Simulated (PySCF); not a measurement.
**MP2/6-31G(d) (spherical functions) run of BNH2Cl2 (BCl2(NH2))**

What is the vertical ionisation energy of BNH2Cl2 (BCl2(NH2)) at MP2/6-31G* (spherical functions)? 

The results are computed with PySCF 2.14.0.

## Step 1: Starting point

BNH2Cl2: 6 atoms, total charge 0, spin state singlet. As SMILES, `NB(Cl)Cl`. Geometry: relaxed at GFN2-xTB.

Bond lengths: B1–Cl2 1.734 Å, B1–Cl3 1.733 Å, B1–N4 1.386 Å, N4–H5 1.006 Å, N4–H6 1.006 Å. Angles: Cl2–B1–Cl3 120.4°, Cl2–B1–N4 119.7°, Cl3–B1–N4 119.8°, B1–N4–H5 123.3°, B1–N4–H6 123.0°, H5–N4–H6 113.7°.

## Step 2: The energy at MP2/6-31G(d) (spherical functions)

The input, input.py:

```python
from pyscf import gto, mp

mol = gto.M(
    atom='''
B    0.292890   0.511460   0.004020
Cl   1.965580   0.537960   0.461330
Cl  -0.517930   1.975810  -0.445570
N   -0.398200  -0.689810  -0.003320
H   -1.366870  -0.767900  -0.264590
H    0.024530  -1.567520   0.248130
''',
    basis='6-31g*',
    max_memory=1860,
    spin=0,
    verbose=4,
    charge=0,
)

myscf = mol.RHF()
myscf.conv_tol = 1e-10
myscf.kernel()
if not myscf.converged:
    myscf = myscf.newton().run(myscf.mo_coeff, myscf.mo_occ)

pt = mp.MP2(myscf, frozen=12).run()
energy = pt.e_tot
print(f'total energy: {energy:.8f} hartree')
```

Started as:

```
OMP_NUM_THREADS=1 python input.py
```

The log of the run:

```text
PySCF version 2.14.0

[INPUT] num. atoms = 6
[INPUT] num. electrons = 48
[INPUT] charge = 0
[INPUT] spin (= nelec alpha-beta = 2S) = 0
[INPUT] symmetry False subgroup None
[INPUT] Mole.unit = angstrom
[INPUT] Symbol           X                Y                Z      unit          X                Y                Z       unit  Magmom
[INPUT]  1 B      0.292890000000   0.511460000000   0.004020000000 AA    0.553481884624   0.966519323670   0.007596699021 Bohr   0.0
[INPUT]  2 Cl     1.965580000000   0.537960000000   0.461330000000 AA    3.714407875923   1.016597065971   0.871787353046 Bohr   0.0
[INPUT]  3 Cl    -0.517930000000   1.975810000000  -0.445570000000 AA   -0.978745851696   3.733739774177  -0.842005269322 Bohr   0.0
[INPUT]  4 N     -0.398200000000  -0.689810000000  -0.003320000000 AA   -0.752488942802  -1.303551977986  -0.006273890734 Bohr   0.0
[INPUT]  5 H     -1.366870000000  -0.767900000000  -0.264590000000 AA   -2.583009947884  -1.451120691054  -0.500002635299 Bohr   0.0
[INPUT]  6 H      0.024530000000  -1.567520000000   0.248130000000 AA    0.046354981836  -2.962183494778   0.468897743288 Bohr   0.0

nuclear repulsion = 184.008206116361
number of shells = 32
number of NR pGTOs = 164
number of NR cGTOs = 68
basis = 6-31g*
ecp = {}

******** <class 'pyscf.scf.hf.RHF'> ********
method = RHF
initial guess = minao
damping factor = 0
level_shift factor = 0
DIIS = <class 'pyscf.scf.diis.CDIIS'>
diis_start_cycle = 1
diis_space = 8
diis_damp = 0
SCF conv_tol = 1e-10
SCF conv_tol_grad = None
SCF max_cycles = 50
direct_scf = True
direct_scf_tol = 1e-13
Set gradient conv threshold to 1e-05
Initial guess from minao.
init E= -1000.073682091
  HOMO = -0.322279393068749  LUMO = 0.108297845000553  gap/eV = 11.71660
cycle= 1 E= -999.34000940627  delta_E= 0.734  |g|= 0.397  |ddm|= 2.29
  HOMO = -0.439958039809593  LUMO = 0.122691107338645  gap/eV = 15.31046
cycle= 2 E= -999.386409209438  delta_E= -0.0464  |g|= 0.166  |ddm|= 0.675
  HOMO = -0.434267985112642  LUMO = 0.167682872272632  gap/eV = 16.37992
cycle= 3 E= -999.393946028565  delta_E= -0.00754  |g|= 0.0386  |ddm|= 0.223
  HOMO = -0.435485212656757  LUMO = 0.162742525713737  gap/eV = 16.27861
cycle= 4 E= -999.394576466569  delta_E= -0.00063  |g|= 0.00611  |ddm|= 0.0714
  HOMO = -0.434946499366631  LUMO = 0.163827648831033  gap/eV = 16.29347
cycle= 5 E= -999.394598884585  delta_E= -2.24e-05  |g|= 0.00169  |ddm|= 0.0187
  HOMO = -0.435143135865148  LUMO = 0.163636132214829  gap/eV = 16.29361
cycle= 6 E= -999.394601083235  delta_E= -2.2e-06  |g|= 0.000472  |ddm|= 0.00645
  HOMO = -0.435109301763354  LUMO = 0.163728130713344  gap/eV = 16.29520
cycle= 7 E= -999.394601243709  delta_E= -1.6e-07  |g|= 0.00011  |ddm|= 0.00174
  HOMO = -0.43508117273271  LUMO = 0.163745171088604  gap/eV = 16.29489
cycle= 8 E= -999.394601251391  delta_E= -7.68e-09  |g|= 4.22e-05  |ddm|= 0.000305
  HOMO = -0.435090640701761  LUMO = 0.16374060087899  gap/eV = 16.29503
cycle= 9 E= -999.394601252027  delta_E= -6.36e-10  |g|= 1.05e-05  |ddm|= 6.14e-05
  HOMO = -0.43508848857733  LUMO = 0.163741439757506  gap/eV = 16.29499
cycle= 10 E= -999.394601252111  delta_E= -8.34e-11  |g|= 3.42e-06  |ddm|= 3.16e-05
  HOMO = -0.435088906259389  LUMO = 0.163741354197752  gap/eV = 16.29500
Extra cycle  E= -999.394601252113  delta_E= -2.27e-12  |g|= 1.4e-06  |ddm|= 6.52e-06
converged SCF energy = -999.394601252113

******** <class 'pyscf.mp.mp2.RMP2'> ********
nocc = 12, nmo = 56
frozen orbitals 12
E(RMP2) = -999.889800653945  E_corr = -0.495199401832468
E(SCS-RMP2) = -999.874505650212  E_corr = -0.479904398098727
E_corr(same-spin) = -0.131924866269501
E_corr(oppo-spin) = -0.363274535562967
total energy: -999.88980065 hartree
```

Run time: 1.2 s. Hardware: 1 thread of Arm Neoverse V2, shared host; peak memory 0.15 GiB.

## Step 3: The doublet cation at the same level

The input, input.xyz:

```xyz
6

B      0.292890     0.511460     0.004020
Cl     1.965580     0.537960     0.461330
Cl    -0.517930     1.975810    -0.445570
N     -0.398200    -0.689810    -0.003320
H     -1.366870    -0.767900    -0.264590
H      0.024530    -1.567520     0.248130
```

The input, run.py:

```python
from pyscf import gto, mp

mol = gto.M(
    atom='input.xyz',
    basis='6-31g*',
    max_memory=1860,
    verbose=4,
    charge=1,
    spin=1,
)

hf = mol.UHF()
hf.conv_tol = 1e-10
hf.kernel()
if not hf.converged:
    hf = hf.newton().run(hf.mo_coeff, hf.mo_occ)

pt = mp.MP2(hf, frozen=12).run()
e_final = pt.e_tot
print('E(%s) = %.9f' % ('MP2', e_final))
```

Started as:

```
OMP_NUM_THREADS=1 python run.py
```

The log of the run:

```text
PySCF version 2.14.0

[INPUT] num. atoms = 6
[INPUT] num. electrons = 47
[INPUT] charge = 1
[INPUT] spin (= nelec alpha-beta = 2S) = 1
[INPUT] symmetry False subgroup None
[INPUT] Mole.unit = angstrom
[INPUT] Symbol           X                Y                Z      unit          X                Y                Z       unit  Magmom
[INPUT]  1 B      0.292890000000   0.511460000000   0.004020000000 AA    0.553481884624   0.966519323670   0.007596699021 Bohr   0.0
[INPUT]  2 Cl     1.965580000000   0.537960000000   0.461330000000 AA    3.714407875923   1.016597065971   0.871787353046 Bohr   0.0
[INPUT]  3 Cl    -0.517930000000   1.975810000000  -0.445570000000 AA   -0.978745851696   3.733739774177  -0.842005269322 Bohr   0.0
[INPUT]  4 N     -0.398200000000  -0.689810000000  -0.003320000000 AA   -0.752488942802  -1.303551977986  -0.006273890734 Bohr   0.0
[INPUT]  5 H     -1.366870000000  -0.767900000000  -0.264590000000 AA   -2.583009947884  -1.451120691054  -0.500002635299 Bohr   0.0
[INPUT]  6 H      0.024530000000  -1.567520000000   0.248130000000 AA    0.046354981836  -2.962183494778   0.468897743288 Bohr   0.0

nuclear repulsion = 184.008206116361
number of shells = 32
number of NR pGTOs = 164
number of NR cGTOs = 68
basis = 6-31g*
ecp = {}

******** <class 'pyscf.scf.uhf.UHF'> ********
method = UHF
initial guess = minao
damping factor = 0
level_shift factor = 0
DIIS = <class 'pyscf.scf.diis.CDIIS'>
diis_start_cycle = 1
diis_space = 8
diis_damp = 0
SCF conv_tol = 1e-10
SCF conv_tol_grad = None
SCF max_cycles = 50
direct_scf = True
direct_scf_tol = 1e-13
number electrons alpha = 24  beta = 23
Set gradient conv threshold to 1e-05
init E= -1000.073682091
[... the frontier-level lines of each cycle are left out ...]

cycle= 1 E= -998.870004169252  delta_E=  1.2  |g|= 0.484  |ddm|= 1.63
cycle= 2 E= -998.9872746481  delta_E= -0.117  |g|= 0.282  |ddm|= 0.928
cycle= 3 E= -999.029486276377  delta_E= -0.0422  |g|= 0.0452  |ddm|=  0.3
cycle= 4 E= -999.032076204417  delta_E= -0.00259  |g|= 0.0155  |ddm|= 0.0903
cycle= 5 E= -999.03248326956  delta_E= -0.000407  |g|= 0.00753  |ddm|= 0.0294
cycle= 6 E= -999.032594338932  delta_E= -0.000111  |g|= 0.00292  |ddm|= 0.0174
cycle= 7 E= -999.032613239627  delta_E= -1.89e-05  |g|= 0.00129  |ddm|= 0.00721
cycle= 8 E= -999.032617241041  delta_E= -4e-06  |g|= 0.000532  |ddm|= 0.0038
cycle= 9 E= -999.032618060658  delta_E= -8.2e-07  |g|= 0.000173  |ddm|= 0.00189
cycle= 10 E= -999.032618159997  delta_E= -9.93e-08  |g|= 8.08e-05  |ddm|= 0.000586
cycle= 11 E= -999.032618185044  delta_E= -2.5e-08  |g|= 3.05e-05  |ddm|= 0.000344
cycle= 12 E= -999.032618188369  delta_E= -3.32e-09  |g|= 9.2e-06  |ddm|= 0.000144
cycle= 13 E= -999.03261818857  delta_E= -2.01e-10  |g|= 2.53e-06  |ddm|= 3.73e-05
cycle= 14 E= -999.032618188587  delta_E= -1.71e-11  |g|= 7.24e-07  |ddm|= 9.58e-06
Extra cycle  E= -999.032618188587  delta_E= 2.27e-13  |g|= 3.57e-07  |ddm|= 1.35e-06
converged SCF energy = -999.032618188587  <S^2> = 0.76334559  2S+1 = 2.0133014

******** <class 'pyscf.mp.ump2.UMP2'> ********
nocc = (np.int64(12), np.int64(11)), nmo = (56, 56)
frozen orbitals 12
E(UMP2) = -999.492830398162  E_corr = -0.460212209574857
E(SCS-UMP2) = -999.479387732222  E_corr = -0.446769543634734
E_corr(same-spin) = -0.121713585986648
E_corr(oppo-spin) = -0.33849862358821
E(MP2) = -999.492830398
```

Run time: 1.6 s. Hardware: 1 thread of Arm Neoverse V2, shared host; peak memory 0.15 GiB.

## Step 4: Results

Level: MP2/6-31G* (spherical functions), 12 core orbitals frozen.

```
                                                                  quantity          value
                                             singlet BNH2Cl2: total energy  -999.88980 Eh
                     singlet BNH2Cl2: dipole moment (Hartree–Fock density)         3.02 D
                      singlet BNH2Cl2: HOMO energy (Hartree–Fock orbitals)      -11.84 eV
                      singlet BNH2Cl2: LUMO energy (Hartree–Fock orbitals)        4.46 eV
                    singlet BNH2Cl2: HOMO–LUMO gap (Hartree–Fock orbitals)       16.30 eV
             singlet BNH2Cl2: correlation energy (12 core orbitals frozen)     -495.2 mEh
                                              doublet cation: total energy  -999.49283 Eh
doublet cation: HOMO energy (Hartree–Fock orbitals) (highest over α and β)      -17.52 eV
 doublet cation: LUMO energy (Hartree–Fock orbitals) (lowest over α and β)       -8.14 eV
              doublet cation: correlation energy (12 core orbitals frozen)     -460.2 mEh
                         doublet cation: ⟨S²⟩ of the reference determinant          0.763
                        vertical ionisation energy (to the doublet cation)      10.802 eV
```

**Reading.** The vertical ionisation energy comes to 10.80 eV (249 kcal/mol).
